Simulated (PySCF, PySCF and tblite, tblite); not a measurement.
# C5H12S2: a path driven as rotation about a bond, and NMR exchange, part 3 of 3

PySCF and tblite. Atoms count from 0. Earlier steps stand in the parts before.

## 12. Shieldings, end: PBE0/pcSseg-1 in methanol

Job settings and geometry (Å):

```
{"job": {"kind": "nmr", "xc": "PBE0", "basis": "pcSseg-1", "solvent": "methanol", "pop": false}, "charge": 0, "multiplicity": 1}
C      3.380684     0.320556     1.368153
S      2.033917    -0.911128     1.396661
S      1.492174    -0.998542    -0.555570
C      0.139038     0.236034    -0.690420
C     -1.245868    -0.372057    -0.498742
C     -1.453397    -0.838868     0.938584
C     -2.306643     0.657044    -0.887201
H      2.992034     1.282042     1.046493
H      4.164091    -0.021254     0.699783
H      3.752338     0.387009     2.384794
H      0.244397     0.647398    -1.694279
H      0.333764     1.019874     0.040705
H     -1.330911    -1.236423    -1.166512
H     -0.718950    -1.593027     1.211674
H     -2.444102    -1.271303     1.054535
H     -1.359226    -0.002053     1.628230
H     -3.300854     0.234841    -0.764697
H     -2.228569     1.539821    -0.255631
H     -2.188772     0.962958    -1.924425
```

Log:

```text
coarse grid: 16120 points
cycle   1  E = -993.4824073208  dE =  5.272e-01  |g| = 3.770e-01  |ddm| = 3.810e+00
cycle   2  E = -993.4802234107  dE =  2.184e-03  |g| = 3.951e-01  |ddm| = 6.730e-01
cycle   3  E = -993.5206654968  dE = -4.044e-02  |g| = 3.853e-02  |ddm| = 3.476e-01
cycle   4  E = -993.5209932338  dE = -3.277e-04  |g| = 1.837e-02  |ddm| = 6.908e-02
cycle   5  E = -993.5210699766  dE = -7.674e-05  |g| = 4.248e-03  |ddm| = 2.005e-02
cycle   6  E = -993.5210741730  dE = -4.196e-06  |g| = 1.012e-03  |ddm| = 4.361e-03
final grid: 144000 points
cycle   7  E = -993.5687202703  dE = -4.779e-05  |g| = 1.015e-02  |ddm| = 3.500e-02
cycle   8  E = -993.5687065687  dE =  1.370e-05  |g| = 1.247e-02  |ddm| = 2.022e-02
cycle   9  E = -993.5687463710  dE = -3.980e-05  |g| = 6.447e-04  |ddm| = 1.133e-02
cycle  10  E = -993.5687464661  dE = -9.514e-08  |g| = 2.316e-04  |ddm| = 7.969e-04
cycle  11  E = -993.5687464787  dE = -1.251e-08  |g| = 4.786e-05  |ddm| = 2.045e-04
cycle  12  E = -993.5687464792  dE = -5.152e-10  |g| = 1.597e-05  |ddm| = 6.369e-05
converged SCF energy = -993.5687464792

GIAO shielding tensors (ppm)
atom      isotropic    diamagn.    paramagn.     s11        s22        s33       span
  0 C      157.850     251.647     -93.796    125.050    159.571    188.930     63.880
  1 S      473.721    1057.998    -584.277    324.637    369.033    727.493    402.855
  2 S      451.354    1057.484    -606.130    324.753    413.195    616.114    291.362
  3 C      131.021     251.990    -120.970    108.313    125.308    159.442     51.129
  4 C      149.700     246.343     -96.644    135.973    149.256    163.870     27.897
  5 C      164.570     248.519     -83.949    152.586    160.304    180.820     28.233
  6 C      163.084     246.947     -83.862    145.324    154.585    189.344     44.020
  7 H       29.026      30.723      -1.697     23.682     28.504     34.891     11.209
  8 H       29.246      28.929       0.317     24.418     27.133     36.186     11.768
  9 H       29.660      28.241       1.419     24.309     25.854     38.817     14.508
 10 H       28.618      32.635      -4.017     22.228     29.388     34.237     12.010
 11 H       29.657      32.771      -3.114     24.409     31.604     32.959      8.550
 12 H       30.115      32.317      -2.202     26.166     29.319     34.861      8.695
 13 H       30.049      31.233      -1.184     24.421     31.121     34.606     10.185
 14 H       30.642      30.081       0.562     26.041     28.150     37.736     11.695
 15 H       31.160      31.181      -0.022     27.802     29.671     36.006      8.204
 16 H       30.498      28.851       1.647     25.782     27.944     37.768     11.987
 17 H       30.940      30.028       0.912     27.252     29.210     36.359      9.108
 18 H       30.577      29.543       1.034     25.899     28.231     37.601     11.702
```

Run time: 22 s. Hardware: 1 thread of Intel Xeon 6975P-C, shared host; peak memory 1.1 GiB.

Key values: HOMO -6.84 eV, LUMO -0.19 eV; dipole 2.85 D.

## 13. Second level: PBE0/pcSseg-1 + D3(BJ), IEF-PCM methanol

Job settings and geometry (Å):

```
{"job": {"smiles": "CSSCC(C)C", "charge": 0, "mult": 1, "motion": "rotation", "what": "single bond", "atoms": [3, 4], "drives": [{"terms": [["t", [2, 3, 4, 5], 0.1111111111111111], ["t", [2, 3, 4, 6], 0.1111111111111111], ["t", [2, 3, 4, 12], 0.1111111111111111], ["t", [10, 3, 4, 5], 0.1111111111111111], ["t", [10, 3, 4, 6], 0.1111111111111111], ["t", [10, 3, 4, 12], 0.1111111111111111], ["t", [11, 3, 4, 5], 0.1111111111111111], ["t", [11, 3, 4, 6], 0.1111111111111111], ["t", [11, 3, 4, 12], 0.1111111111111111]], "by": -120, "n": 8}], "study": "path", "level": {"kind": "nmr", "xc": "PBE0", "basis": "pcSseg-1", "wide": true, "solvent": "methanol"}, "fields": [60, 270, 800], "first": 5, "seed": 615, "kind": "pathvar"}, "charge": 0, "multiplicity": 1}
C      3.467347    -0.503828     0.861102
S      2.152443    -1.291134    -0.131104
S      1.383118     0.279554    -1.154790
C      0.047888     0.867270    -0.045137
C     -1.080174    -0.143992     0.111625
C     -2.051114     0.337001     1.188206
C     -1.803501    -0.357941    -1.213847
H      3.026893     0.188822     1.571778
H      4.155796     0.009325     0.197837
H      3.973796    -1.306642     1.385479
H     -0.304929     1.785502    -0.513419
H      0.503084     1.108768     0.915768
H     -0.642517    -1.097045     0.432710
H     -1.543862     0.460292     2.142769
H     -2.853243    -0.385196     1.317669
H     -2.489836     1.291554     0.904340
H     -2.572281    -1.118976    -1.106896
H     -2.274404     0.566635    -1.542361
H     -1.104309    -0.680719    -1.981720
```

Log:

```text
stationary points (kcal/mol above the start)
  n  kind          group   xTB      DFT    lowest mode
  0  minimum      C1       0.00     0.00      37.8
  1  saddle       C1       2.21     3.24     -53.9
  2  minimum      C1       0.83     1.02      43.2

GFN2-xTB energies: T/K, barrier G, reaction G (kcal/mol), k forward, k back (1/s)
 150.00     2.43     0.87   9.11e+08    1.7e+10
 200.00     2.55     0.89   6.89e+09    6.4e+10
 250.00     2.68     0.90   2.36e+10   1.44e+11
 298.15     2.82     0.91   5.28e+10   2.46e+11
 350.00     2.99     0.93    9.9e+10   3.75e+11
 400.00     3.16     0.94   1.57e+11   5.11e+11
 500.00     3.52     0.97   3.01e+11   7.97e+11

PBE0/pcSseg-1 + D3(BJ) energies: T/K, barrier G, reaction G (kcal/mol), k forward, k back (1/s)
 150.00     3.58     1.19   1.93e+07   1.04e+09
 200.00     3.69     1.20   3.82e+08   7.87e+09
 250.00     3.83     1.22   2.33e+09   2.69e+10
 298.15     3.97     1.23   7.59e+09   6.03e+10
 350.00     4.14     1.24    1.9e+10   1.13e+11
 400.00     4.31     1.26   3.69e+10   1.79e+11
 500.00     4.67     1.28   9.48e+10   3.45e+11

PBE0/pcSseg-1 + D3(BJ), IEF-PCM methanol energies: T/K, barrier G, reaction G (kcal/mol), k forward, k back (1/s)
 150.00     3.46     1.07   2.86e+07   1.02e+09
 200.00     3.58     1.08   5.13e+08   7.76e+09
 250.00     3.71     1.09   2.95e+09   2.66e+10
 298.15     3.86     1.11   9.25e+09   5.97e+10
 350.00     4.02     1.12   2.24e+10   1.12e+11
 400.00     4.19     1.13   4.27e+10   1.78e+11
 500.00     4.55     1.16   1.07e+11   3.43e+11
```

Run time: 2.4 min. Hardware: 1 thread of Intel Xeon 6975P-C, shared host; peak memory 1.1 GiB. This counts the runs that the step sums up.

Barriers by level (kcal/mol; entropies in cal/(mol K)). Zero-point and thermal terms come from xTB in every row. ΔG‡ leaves symmetry out; the rate counts one path; effective ΔG‡, where given, is the barrier that would give that rate by Eyring's equation alone:

```
                                   level   ΔE‡  with zero-point   ΔH‡   ΔS‡  ΔG‡ (298 K)  ΔE of reaction  k at 298 K (1/s)  effective ΔG‡
                                GFN2-xTB  2.21             2.23  1.68  -3.8         2.82            0.83           5.3e+10           2.82
                  PBE0/pcSseg-1 + D3(BJ)  3.36             3.38  2.83  -3.8         3.97            1.14           7.6e+09           3.97
PBE0/pcSseg-1 + D3(BJ), IEF-PCM methanol  3.24             3.26  2.71  -3.8         3.86            1.02           9.2e+09           3.86
```

## 14. Summary of results

What follows sums up all 3 parts.

| quantity | value |
| --- | --- |
| barrier (PBE0/pcSseg-1 + D3(BJ)) | ΔE‡ 3.4, ΔG‡(298 K) 4.0 kcal/mol |
| barrier (GFN2-xTB) | ΔE‡ 2.2 kcal/mol |
| rate at 298 K | 7.6e+09 s⁻¹ |
| end of the path | 1.1 kcal/mol from the start |

DFT puts the top 3.4 kcal/mol above the start (xTB: 2.2); the rate from the DFT barrier is 7.6e+09 s⁻¹ at 298 K. An error of 1.4 kcal/mol changes that rate tenfold. PBE0/pcSseg-1 + D3(BJ), IEF-PCM methanol moves the barrier from 3.4 to 3.2 kcal/mol.
